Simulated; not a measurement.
# Fe2O3: what a guessed cell relaxes into

Where does this trial cell of Fe2O3 go when cell and atoms are let free?

Program: an electronic-structure code. Level of theory: DFT PBE+D3(BJ), scalar-relativistic, plane waves, PAW. These are calculated values, not measurements.

## Step 1: The starting structure

The structure is trigonal, space group P-3m1 (No. 164). The conventional cell has a = 3.681 Å, b = 3.681 Å, c = 8.912 Å, α = 90.00°, β = 90.00°, γ = 120.00°. Fe (site symmetry 3m) is surrounded by 6 O at 2.61 Å. O (site symmetry -3m) is surrounded by 6 Fe at 2.61 Å. O (site symmetry 3m) is surrounded by 3 Fe at 2.61 Å.

Structure file:

```xyz
5
Lattice="3.6809 0.0000 0.0000 -1.8405 3.1878 0.0000 0.0000 0.0000 8.9122" Properties=species:S:1:pos:R:3 pbc="T T T"
Fe    1.8405    1.0626    1.5162
Fe    0.0000    2.1252    7.3960
O     0.0000    0.0000    0.0000
O     0.0000    2.1252    3.0323
O     1.8405    1.0626    5.8798
```

The cell is invented: close-packed anion layers stacked ABC|A, with sites between them filled layer by layer (P-3m1, No. 164). The dimensions are guesses.

## Step 2: A first look at the guess

Input file input.yaml:

```yaml
crystal:
  lattice:
    - [3.68091358, 0.0, 0.0]
    - [-1.84045679, 3.18776467, 0.0]
    - [0.0, 0.0, 8.91216071]
  atoms:
    - { symbol: Fe, position: [0.66666667, 0.33333333, 0.17012247], spin: 4.0 }
    - { symbol: Fe, position: [0.33333333, 0.66666667, 0.82987753], spin: -4.0 }
    - { symbol: O, position: [0.0, 0.0, 0.0] }
    - { symbol: O, position: [0.33333333, 0.66666667, 0.34024493] }
    - { symbol: O, position: [0.66666667, 0.33333333, 0.65975507] }
basis:
  ecutwfc: 420
kpoints:
  mp_grid: { grid: [6, 6, 2] }
hamiltonian:
  xc: pbe
  dispersion: d3bj
scf:
  occupations: { method: gaussian, width: 0.1 }
  lower_state_search: "off"
output:
  forces: true
  stress: true
  eigenvalues: true
  populations: true
magnetization:
  spin_polarized: true
```

Launch:

```
dft run input.yaml --threads 1 --pin off --max-ram 2560MiB --backend cpu --events-out ev --progress --plain --runs-dir out
```

Standard output, cut to the lines that bear on the results:

```text
[...]
SCF converged after 25 iterations
Magnetization: -0.0000 μB (25.0000 up, 25.0000 down)
Absolute magnetization: 9.8030 μB (∫|ρ↑−ρ↓|, with the PAW one-centre terms)
Spin contamination: 4.9744 ħ² per cell (⟨S²⟩ above its minimum at these occupations)
Per-site moments (μB) at R_I (Å): [(3.763189990129254, 1.0768630023179657), (-3.7631805042137327, 1.0768630023179657), (1.487799508617711e-6, 1.076863023668814), (0.9522248059341881, 1.0768630023179657), (-0.9522348572104167, 1.0768630023179657)]
Free energy (F): -10653.139093 eV
[...]
E sigma→0 (E₀):  -10653.139092 eV
Entropy (-TS):   -0.000002 eV (-0.000 meV/atom)
Fermi energy:    1.917035 eV
[...]
  atom   2  Fe    -0.00000000    -0.00000000    -1.77292628
  atom   3  O      0.00000000     0.00000000     0.00001312
  atom   4  O     -0.00000000    -0.00000000    -3.01169836
  atom   5  O      0.00000000     0.00000000     3.01166724
[...]
--- Stress (GPa, compression-positive) ---
      -19.304961      -0.000000      -0.000000
       -0.000000     -19.304961      -0.000000
       -0.000000      -0.000000     -21.170879
  P = ⅓ Tr σ = -19.9269 GPa (-199.269 kbar)
--- Band table (eV; the first three rows and the last of 28) ---
[...]
--- Löwdin populations: 5 sites ---
  site symbol       q [e]    m [muB]
     0     Fe     14.7669     3.7877
     1     Fe     14.7670    -3.7877
     2      O      7.0012     0.0000
     3      O      6.5707     1.0415
     4      O      6.5707    -1.0415
  spilling = 0.006470 (of n_electrons = 50.000000)
```

Wall time 39 s (1 thread of Intel Xeon at 2.50GHz (Skylake/Cascade Lake), shared host); peak memory 0.4 GiB.

By site:

```csv
atom,moment in the atom's sphere (μB),Löwdin electrons
Fe1,3.76,14.77
Fe2,-3.76,14.77
O3,0.00,7.00
O4,0.95,6.57
O5,-0.95,6.57
```

The Löwdin counts miss 0.32 of the 50 electrons, which the atomic orbitals do not span, so they are no charges.

Read-out: pressure -19.9 GPa, largest force 3.01 eV/Å, gap on this mesh 0.57 eV. A guess like this is first relaxed loosely on the coarse mesh.

(Part 1 of 4 ends here.)
